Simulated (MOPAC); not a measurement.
**AM1 run of C6H4F2 (1,4-difluorobenzene)**

Aim: the vertical ionisation energy of C6H4F2 (1,4-difluorobenzene) at AM1, from 2 runs. 

The results are computed with MOPAC 23.2.5.

5 further runs of the same task are left out: 5 set aside as unsound or not needed.

### 1 The structure to begin with

C6H4F2 has 12 atoms, charge 0, and is taken as a singlet. SMILES: `Fc1ccc(F)cc1`. The shape was relaxed beforehand at AM1.

Bond lengths: F1–C2 1.355 Å, C2–C3 1.408 Å, C3–C4 1.389 Å, C4–C5 1.407 Å, C5–F6 1.355 Å, C5–C7 1.407 Å, C2–C8 1.407 Å, C7–C8 1.389 Å, C3–H9 1.100 Å, C4–H10 1.100 Å, C7–H11 1.100 Å, C8–H12 1.100 Å. Some angles: F1–C2–C3 119.8°, F1–C2–C8 119.8°, C3–C2–C8 120.4°, C2–C3–C4 119.8°, C3–C4–C5 119.8°, C4–C5–F6 119.8°, C4–C5–C7 120.4°, F6–C5–C7 119.8°, C5–C7–C8 119.8°, C2–C8–C7 119.8°.

### 2 The harmonic vibrations at AM1

The input, c6h4f2.mop:

```
AM1 FORCE THERMO THREADS=1 AUX(PRECISION=6)
C6H4F2

F 0.836800 1 -1.539459 1 2.126546 1
C 0.423928 1 -0.784206 1 1.080586 1
C 0.731118 1 0.588925 1 1.044676 1
C 0.307690 1 1.363499 1 -0.027417 1
C -0.426414 1 0.771228 1 -1.071997 1
F -0.839509 1 1.526600 1 -2.117785 1
C -0.733453 1 -0.601886 1 -1.036129 1
C -0.309864 1 -1.376605 1 0.035832 1
H 1.305550 1 1.039702 1 1.867492 1
H 0.541396 1 2.437699 1 -0.067523 1
H -1.307738 1 -1.052598 1 -1.858966 1
H -0.543146 1 -2.450876 1 0.075731 1
```

Started as:

```sh
$ mopac c6h4f2.mop
```

c6h4f2.out:

```text
MOPAC v23.2.5
AM1 CALCULATION RESULTS
[...]
           Empirical Formula: C6 H4 F2  =    12 atoms
      MOLECULAR POINT GROUP   :   D2h
[...]
 DIPOLE           X         Y         Z       TOTAL
 POINT-CHG.    -0.000     0.000     0.001     0.001
 HYBRID         0.000    -0.000     0.000     0.000
 SUM           -0.000     0.000     0.001     0.001
          GRADIENT NORM =   0.19524
[...]
          ZERO POINT ENERGY      55.026 KCAL/MOL
[...]
 FREQUENCY           143.10         C  3 -- C  4         +12.2% (118.7%)      0.0%
[...]
 FREQUENCY           357.58         C  3 -- C  4         +18.2% ( 88.6%)      0.0%
[...]
 FREQUENCY          3184.62         C  7 -- H 11         +24.5% ( 50.1%)    100.0%
[...]
 FREQUENCY          3185.00         C  4 -- H 10         +24.4% ( 50.1%)    100.0%
[...]
 FREQUENCY          3192.09         C  7 -- H 11         +24.4% ( 50.0%)    100.0%
[...]
 FREQUENCY          3196.68         C  8 -- H 12         +24.3% ( 49.9%)    100.0%
[...]
   TEMP. (K)   PARTITION FUNCTION   H.O.F.    ENTHALPY  HEAT CAPACITY ENTROPY
                                   KCAL/MOL   CAL/MOLE    CAL/K/MOL  CAL/K/MOL
 298.00  VIB.     0.5289D+01                  1844.4071    15.9076     9.4994
         ROT.     0.7376D+05                   888.2803     2.9808    25.2546
         INT.     0.3902D+06                  2732.6874    18.8884    34.7540
         TRA.     0.1178D+28                  1480.4672     4.9680    40.1088
         TOT.                      -68.072    4213.1546    23.8564    74.8628
 200.00  VIB.     0.2129D+01                   629.2824     8.8866     4.6479
         ROT.     0.4056D+05                   596.1613     2.9808    24.0659
[...]
           FORCE CONSTANT IN CARTESIAN COORDINATES (Millidynes/A)
    ATOM   CHEMICAL       X               Y               Z
   NUMBER   SYMBOL  FORCE CONSTANT  FORCE CONSTANT  FORCE CONSTANT
      1       F       10.402374        1.212942        0.354701
      2       C       14.739784       11.881613        2.398227
      3       C       12.901909       11.761952        2.264888
      4       C       12.901892       11.761969        2.264888
      5       C       14.739784       11.881613        2.398227
      6       F       10.402374        1.212942        0.354701
      7       C       12.901909       11.761952        2.264888
      8       C       12.901892       11.761969        2.264888
      9       H        2.081298        4.418882        0.373446
     10       H        2.080135        4.420045        0.373446
[...]
 * JOB ENDED NORMALLY *
[...]
```

Wall time 0.16 s (1 thread of AMD EPYC 9R45 (Zen 5), shared host).

### 3 The doublet cation: a single-point energy at AM1

The input, job.mop:

```
AM1 DISP UHF CHARGE=1 1SCF THREADS=1 AUX(PRECISION=6)
C6H4F2, AM1

F      0.836800 1    -1.539459 1     2.126546 1
C      0.423928 1    -0.784206 1     1.080586 1
C      0.731118 1     0.588925 1     1.044676 1
C      0.307690 1     1.363499 1    -0.027417 1
C     -0.426414 1     0.771228 1    -1.071997 1
F     -0.839509 1     1.526600 1    -2.117785 1
C     -0.733453 1    -0.601886 1    -1.036129 1
C     -0.309864 1    -1.376605 1     0.035832 1
H      1.305550 1     1.039702 1     1.867492 1
H      0.541396 1     2.437699 1    -0.067523 1
H     -1.307738 1    -1.052598 1    -1.858966 1
H     -0.543146 1    -2.450876 1     0.075731 1
```

Started as:

```sh
$ mopac job.mop
```

job.out (excerpt; [...] marks lines left out):

```text
MOPAC v23.2.5
AM1 CALCULATION RESULTS
[...]
           Empirical Formula: C6 H4 F2  =    12 atoms
      MOLECULAR POINT GROUP   :   D2h
[...]
     SCF FIELD WAS ACHIEVED
[...]
                              SUM =        143.00503 KCAL/MOL = FINAL HEAT OF FORMATION
          TOTAL ENERGY            =      -1783.99903 EV
          ELECTRONIC ENERGY       =      -5965.22115 EV
          CORE-CORE REPULSION     =       4181.22213 EV
          COSMO AREA              =        134.64 SQUARE ANGSTROMS
          COSMO VOLUME            =        125.41 CUBIC ANGSTROMS
          IONIZATION POTENTIAL    =         15.867471 EV
          ALPHA SOMO LUMO (EV)    =        -15.867 -6.651
          BETA  SOMO LUMO (EV)    =        -16.223 -8.821
          NO. OF ALPHA ELECTRONS  =         21
          NO. OF BETA  ELECTRONS  =         20
          MOLECULAR WEIGHT        =        114.0944         POINT GROUP:  D2h
[...]
                             CARTESIAN COORDINATES
   1    F        0.836800000    -1.539459000     2.126546000
[...]
              NET ATOMIC CHARGES AND DIPOLE CONTRIBUTIONS
  ATOM NO.   TYPE          CHARGE      No. of ELECS.   s-Pop       p-Pop
    1          F           0.017442        6.9826     1.92009     5.06247
    2          C           0.250106        3.7499     1.20669     2.54320
    3          C          -0.101342        4.1013     1.23365     2.86769
    4          C          -0.101543        4.1015     1.23360     2.86795
    5          C           0.250135        3.7499     1.20666     2.54321
    6          F           0.017442        6.9826     1.92009     5.06247
    7          C          -0.101367        4.1014     1.23362     2.86774
    8          C          -0.101471        4.1015     1.23361     2.86786
    9          H           0.217663        0.7823     0.78234
   10          H           0.217650        0.7824     0.78235
   11          H           0.217630        0.7824     0.78237
   12          H           0.217656        0.7823     0.78234
 DIPOLE           X         Y         Z       TOTAL
 POINT-CHG.     0.001    -0.000    -0.000     0.001
 HYBRID        -0.000    -0.000     0.000     0.000
 SUM            0.001    -0.000    -0.000     0.001
[...]
                    (S**2)  =    0.793524
[...]
 * JOB ENDED NORMALLY *
[...]
```

Run time: 0.04 s. Hardware: 1 thread of AMD EPYC 9R45 (Zen 5), shared host.

### 4 What came out

At AM1:

```
                                          quantity           value
                     run 2, AM1: heat of formation  -68.1 kcal/mol
            run 2, AM1: lowest harmonic wavenumber        143 cm⁻¹
           run 2, AM1: highest harmonic wavenumber       3197 cm⁻¹
                     run 2, AM1: zero-point energy    230.2 kJ/mol
                      doublet cation: total energy    -65.56076 Eh
        doublet cation: HOMO energy (over α and β)       -15.87 eV
        doublet cation: LUMO energy (over α and β)        -8.82 eV
                 doublet cation: heat of formation  143.0 kcal/mol
                              doublet cation: ⟨S²⟩           0.794
vertical ionisation energy (to the doublet cation)        9.153 eV
```

What this shows: Removing an electron at fixed nuclei costs 9.15 eV (211 kcal/mol). All 30 modes (run 2, AM1) are real, so the shape is a minimum at this level.
